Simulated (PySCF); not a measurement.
# C5H14N2: runs on many settings, part 2 of 4

PySCF 2.14.0. Atoms count from 0.

### 3 Spin-spin couplings: PBE0/ANO-RCC-VDZP

The job: settings as JSON, then the geometry in Å.

```
{"job": {"kind": "j", "xc": "PBE0", "basis": "ANO-RCC-VDZP", "scf": {"conv": 1e-11}}, "charge": 0, "multiplicity": 1}
C     -2.109489     1.520032     0.154210
C     -1.136794     0.617711     0.907008
N     -0.210220    -0.058596     0.012322
C     -0.875448    -1.063535    -0.792112
C      0.937060    -0.610834     0.716961
C      2.129304    -0.811199    -0.235586
N      2.469601     0.373695    -0.999561
H     -2.863183     0.945828    -0.377655
H     -2.618752     2.173466     0.858408
H     -1.565105     2.131197    -0.560985
H     -0.544300     1.242794     1.580788
H     -1.702300    -0.101678     1.526490
H     -1.666379    -0.597613    -1.374536
H     -0.163883    -1.506377    -1.485031
H     -1.313801    -1.867312    -0.178275
H      0.697621    -1.564086     1.219825
H      1.237688     0.107180     1.485922
H      1.918599    -1.612251    -0.948093
H      3.002296    -1.109670     0.351354
H      2.730670     1.124981    -0.367549
H      1.637896     0.683211    -1.494378
```

Method: PBE0/ANO-RCC-VDZP indirect spin-spin coupling, non-relativistic, gas phase.

Output:

```text
final grid: 153232 points
cycle   1  E = -308.1113103048  dE =  5.797e-01  |g| = 4.576e-01  |ddm| = 5.994e+00
cycle   2  E = -308.0983596261  dE =  1.295e-02  |g| = 5.281e-01  |ddm| = 1.246e+00
cycle   3  E = -308.1656636641  dE = -6.730e-02  |g| = 5.887e-02  |ddm| = 6.843e-01
cycle   4  E = -308.1662448367  dE = -5.812e-04  |g| = 2.739e-02  |ddm| = 7.517e-02
cycle   5  E = -308.1663978527  dE = -1.530e-04  |g| = 6.208e-03  |ddm| = 3.086e-02
cycle   6  E = -308.1664048926  dE = -7.040e-06  |g| = 2.109e-03  |ddm| = 7.742e-03
cycle   7  E = -308.1664058937  dE = -1.001e-06  |g| = 3.281e-04  |ddm| = 2.742e-03
cycle   8  E = -308.1664059197  dE = -2.595e-08  |g| = 5.971e-05  |ddm| = 4.721e-04
cycle   9  E = -308.1664059205  dE = -7.950e-10  |g| = 2.046e-05  |ddm| = 8.065e-05
cycle  10  E = -308.1664059206  dE = -1.040e-10  |g| = 4.667e-06  |ddm| = 2.710e-05
cycle  11  E = -308.1664059206  dE = -6.594e-12  |g| = 1.439e-06  |ddm| = 8.624e-06
converged SCF energy = -308.1664059206

Indirect spin-spin couplings (Hz)
  i      j    bonds     total        FC       PSO       DSO        SD
  0 C    1 C    1     79.295    79.527    -0.434     0.202         -
  0 C    2 N    2     -3.437    -3.527     0.086    -0.014     0.018
  0 C    3 C    3      0.155     0.169    -0.021     0.007         -
  0 C    4 C    3      4.029     4.089     0.006    -0.066         -
  0 C    5 C    4     -0.178    -0.168     0.036    -0.046         -
  0 C    7 H    1    103.540   101.741     1.112     0.687         -
  0 C    8 H    1     95.159    93.316     1.207     0.636         -
  0 C    9 H    1    104.687   102.983     1.015     0.688         -
  0 C   10 H    2     -4.782    -4.720     0.072    -0.134         -
  0 C   11 H    2     -1.594    -1.551     0.108    -0.150         -
  0 C   12 H    4      0.266     0.160    -0.203     0.308         -
  0 C   13 H    4      0.773     0.851     0.208    -0.286         -
  0 C   14 H    4      0.278     0.300     0.119    -0.140         -
  0 C   16 H    4      0.634     0.689     0.121    -0.176         -
  1 C    2 N    1    -19.342   -19.136     0.436    -0.117    -0.525
  1 C    3 C    2     -2.396    -2.209    -0.193     0.007         -
  1 C    4 C    2     -2.039    -1.758    -0.302     0.021         -
  1 C    5 C    3      3.837     3.874     0.021    -0.058         -
  1 C    6 N    4     -0.192    -0.206    -0.004     0.015     0.004
  1 C    7 H    2     -6.207    -6.179     0.092    -0.120         -
  1 C    8 H    2     -1.500    -1.537     0.151    -0.114         -
  1 C    9 H    2     -6.801    -6.836     0.127    -0.093         -
  1 C   10 H    1    111.990   110.490     0.478     1.023         -
  1 C   11 H    1    108.634   107.137     0.475     1.022         -
  1 C   12 H    3      1.215     1.244    -0.093     0.065         -
  1 C   13 H    3     11.458    11.621     0.326    -0.488         -
  1 C   14 H    3      3.320     3.315    -0.028     0.033         -
  1 C   15 H    3      0.411     0.487    -0.020    -0.056         -
  1 C   16 H    3      5.704     5.656    -0.187     0.235         -
  1 C   17 H    4     -0.239    -0.166     0.223    -0.295         -
  2 N    3 C    1    -17.004   -16.765     0.389    -0.108    -0.520
  2 N    4 C    1    -19.639   -19.534     0.527    -0.121    -0.510
  2 N    5 C    2     -2.423    -2.398     0.004    -0.024    -0.006
  2 N    6 N    3      0.428     0.495    -0.070     0.007    -0.003
  2 N    7 H    3     -0.265    -0.235    -0.043    -0.002     0.015
  2 N    8 H    3     -7.332    -7.414    -0.053     0.146    -0.011
  2 N    9 H    3     -2.340    -2.325     0.067    -0.094     0.011
  2 N   10 H    2     -0.312    -0.185    -0.101    -0.023    -0.002
  2 N   11 H    2      0.460     0.565    -0.154     0.023     0.026
  2 N   12 H    2     -0.953    -0.816    -0.135    -0.001    -0.001
  2 N   13 H    2     -0.894    -0.738    -0.150    -0.004    -0.003
  2 N   14 H    2      0.099     0.252    -0.211     0.038     0.021
  2 N   15 H    2      0.089     0.199    -0.147     0.022     0.016
  2 N   16 H    2     -0.443    -0.296    -0.119    -0.027    -0.002
  2 N   17 H    3     -0.874    -0.793    -0.064    -0.032     0.015
  2 N   18 H    3     -4.940    -5.016    -0.064     0.147    -0.007
  2 N   19 H    4      0.228     0.197     0.039    -0.018     0.010
  2 N   20 H    4      0.555     0.601     0.177    -0.256     0.033
  3 C    4 C    2     -2.391    -2.203    -0.201     0.012         -
  3 C    5 C    3      0.167     0.166    -0.016     0.016         -
  3 C    7 H    4      0.517     0.471    -0.165     0.211         -
  3 C   10 H    3      8.969     9.157     0.331    -0.519         -
  3 C   11 H    3      4.825     4.783    -0.026     0.068         -
  3 C   12 H    1    112.281   110.815     0.619     0.847         -
  3 C   13 H    1    112.052   110.567     0.626     0.859         -
  3 C   14 H    1    107.071   105.597     0.617     0.857         -
  3 C   15 H    3      5.567     5.506    -0.048     0.109         -
  3 C   16 H    3      8.278     8.461     0.321    -0.505         -
  3 C   17 H    4      0.433     0.379    -0.196     0.249         -
  3 C   20 H    5      0.175     0.095    -0.140     0.220         -
  4 C    5 C    1     74.498    74.875    -0.627     0.250         -
  4 C    6 N    2     -0.376    -0.565     0.193    -0.001    -0.002
  4 C    7 H    4     -0.263    -0.182     0.208    -0.290         -
  4 C    9 H    4     -0.292    -0.227     0.118    -0.183         -
  4 C   10 H    3      4.729     4.701    -0.183     0.211         -
  4 C   11 H    3      0.678     0.735    -0.059     0.002         -
  4 C   12 H    3     11.208    11.371     0.317    -0.480         -
  4 C   13 H    3      1.495     1.528    -0.143     0.109         -
  4 C   14 H    3      2.849     2.843    -0.033     0.038         -
  4 C   15 H    1    105.183   103.628     0.491     1.064         -
  4 C   16 H    1    113.141   111.607     0.441     1.093         -
  4 C   17 H    2     -3.517    -3.475    -0.016    -0.026         -
  4 C   18 H    2      1.560     1.602    -0.014    -0.027         -
  4 C   19 H    3      1.846     1.743     0.053     0.049         -
  4 C   20 H    3      2.706     2.763    -0.135     0.078         -
  5 C    6 N    1    -21.816   -21.300     0.173    -0.080    -0.610
  5 C   10 H    4      0.515     0.546     0.101    -0.133         -
  5 C   11 H    4     -0.349    -0.278     0.186    -0.257         -
  5 C   12 H    4      0.481     0.555     0.179    -0.252         -
  5 C   13 H    4      0.246     0.163    -0.277     0.359         -
  5 C   15 H    2      0.737     0.728     0.036    -0.027         -
  5 C   16 H    2     -5.538    -5.497    -0.041    -0.001         -
  5 C   17 H    1    112.838   111.344     0.506     0.987         -
  5 C   18 H    1    106.655   105.147     0.577     0.930         -
  5 C   19 H    2     -3.751    -3.751     0.331    -0.331         -
  5 C   20 H    2     -5.049    -5.131     0.341    -0.260         -
  6 N   15 H    3     -1.606    -1.727    -0.056     0.187    -0.010
  6 N   16 H    3     -0.676    -0.650    -0.063     0.018     0.020
  6 N   17 H    2     -3.009    -2.898    -0.189     0.064     0.014
  6 N   18 H    2     -1.589    -1.504    -0.178     0.085     0.007
  6 N   19 H    1    -45.503   -42.270    -2.871    -0.291    -0.071
  6 N   20 H    1    -47.323   -44.516    -2.473    -0.301    -0.033
  7 H    8 H    2    -19.953   -19.586     2.227    -2.594         -
  7 H    9 H    2    -18.177   -17.808     2.139    -2.508         -
  7 H   10 H    3     13.462    14.240     1.934    -2.712         -
  7 H   11 H    3      5.779     5.746     0.151    -0.118         -
  7 H   13 H    5     -0.373    -0.167     0.644    -0.850         -
  7 H   15 H    5     -0.193     0.016     0.698    -0.906         -
  7 H   16 H    5     -0.328    -0.044     0.927    -1.211         -
  7 H   18 H    6     -0.219     0.011     0.770    -1.000         -
  7 H   19 H    7     -0.163     0.001     0.517    -0.681         -
  8 H    9 H    2    -19.788   -19.368     2.240    -2.660         -
  8 H   10 H    3      5.079     4.979     0.081     0.019         -
  8 H   11 H    3      0.722     0.824     0.500    -0.602         -
  8 H   12 H    5     -0.570    -0.324     0.761    -1.007         -
  8 H   13 H    5     -0.587    -0.211     1.149    -1.525         -
  8 H   14 H    5     -0.391    -0.128     0.828    -1.092         -
  8 H   15 H    5     -0.195     0.041     0.816    -1.052         -
  8 H   17 H    6     -0.185     0.037     0.752    -0.974         -
  9 H   10 H    3      2.241     2.344     0.452    -0.554         -
  9 H   11 H    3     11.607    12.365     1.973    -2.731         -
  9 H   12 H    5      0.194    -0.007    -0.611     0.812         -
  9 H   13 H    5     -0.160     0.021     0.528    -0.709         -
  9 H   14 H    5     -0.339    -0.035     0.962    -1.266         -
  9 H   18 H    6     -0.187     0.008     0.609    -0.804         -
  9 H   20 H    7      0.286    -0.016    -1.139     1.441         -
 10 H   11 H    2    -17.301   -17.027     1.502    -1.777         -
 10 H   12 H    4     -0.475     0.037     1.333    -1.846         -
 10 H   13 H    4      1.306     1.778     1.499    -1.971         -
 10 H   14 H    4     -0.996    -0.587     1.168    -1.578         -
 10 H   15 H    4     -0.153    -0.016     0.431    -0.568         -
 10 H   17 H    5     -0.322    -0.031     0.946    -1.236         -
 11 H   12 H    4      0.441     0.514     0.238    -0.311         -
 11 H   13 H    4     -1.161    -0.733     1.242    -1.670         -
 11 H   14 H    4      0.847     0.396    -1.120     1.571         -
 11 H   17 H    5     -0.188     0.031     0.744    -0.962         -
 11 H   18 H    5     -0.266    -0.044     0.771    -0.994         -
 11 H   19 H    6     -0.254    -0.030     0.682    -0.906         -
 11 H   20 H    6     -0.350    -0.123     0.726    -0.953         -
 12 H   13 H    2    -20.190   -19.844     1.788    -2.135         -
 12 H   14 H    2    -16.417   -16.057     1.805    -2.165         -
 12 H   15 H    4     -1.089    -0.660     1.260    -1.690         -
 12 H   16 H    4      1.548     2.020     1.497    -1.969         -
 12 H   17 H    5     -0.339    -0.175     0.512    -0.676         -
 12 H   18 H    5     -0.549    -0.166     1.148    -1.531         -
 12 H   19 H    6     -0.248     0.010     0.789    -1.047         -
 13 H   14 H    2    -16.823   -16.479     1.772    -2.115         -
 13 H   15 H    4      0.565     0.534    -0.005     0.035         -
 13 H   16 H    4     -0.431     0.084     1.341    -1.857         -
 13 H   18 H    5     -0.485    -0.254     0.619    -0.850         -
 13 H   19 H    6     -0.322    -0.049     0.847    -1.120         -
 13 H   20 H    6      0.415    -0.005    -1.326     1.746         -
 14 H   15 H    4      0.591     0.122    -1.151     1.619         -
 14 H   16 H    4     -0.868    -0.494     1.073    -1.448         -
 14 H   18 H    5     -0.316    -0.075     0.759    -1.000         -
 14 H   19 H    6     -0.325    -0.002     1.040    -1.363         -
 14 H   20 H    6     -0.223    -0.017     0.655    -0.861         -
 15 H   16 H    2    -17.667   -17.439     1.434    -1.663         -
 15 H   17 H    3      2.740     2.646     0.103    -0.009         -
 15 H   18 H    3      0.724     0.694     0.238    -0.207         -
 15 H   19 H    4     -1.028    -0.593     1.220    -1.654         -
 15 H   20 H    4     -1.120    -0.616     1.195    -1.698         -
 16 H   17 H    3     11.179    11.958     1.829    -2.608         -
 16 H   18 H    3      4.194     4.058     0.047     0.089         -
 16 H   20 H    4     -0.490    -0.286     0.444    -0.648         -
 17 H   18 H    2    -20.699   -20.371     1.688    -2.016         -
 17 H   19 H    3     15.299    16.236     2.664    -3.600         -
 17 H   20 H    3      1.871     1.944     0.446    -0.519         -
 18 H   19 H    3      2.945     2.993     0.530    -0.578         -
 18 H   20 H    3     14.925    15.863     2.648    -3.586         -
 19 H   20 H    2    -15.018   -14.998     3.907    -3.927         -
```

Wall time 55 s (1 thread of Intel Xeon Platinum 8559C, shared host); peak memory 0.88 GiB.


Key values: J(C3,H12) 110.5 Hz, J(C1,H10) 110.3 Hz, J(C5,H17) 109.7 Hz (means over like pairs).

(Continued in part 3 of 4.)
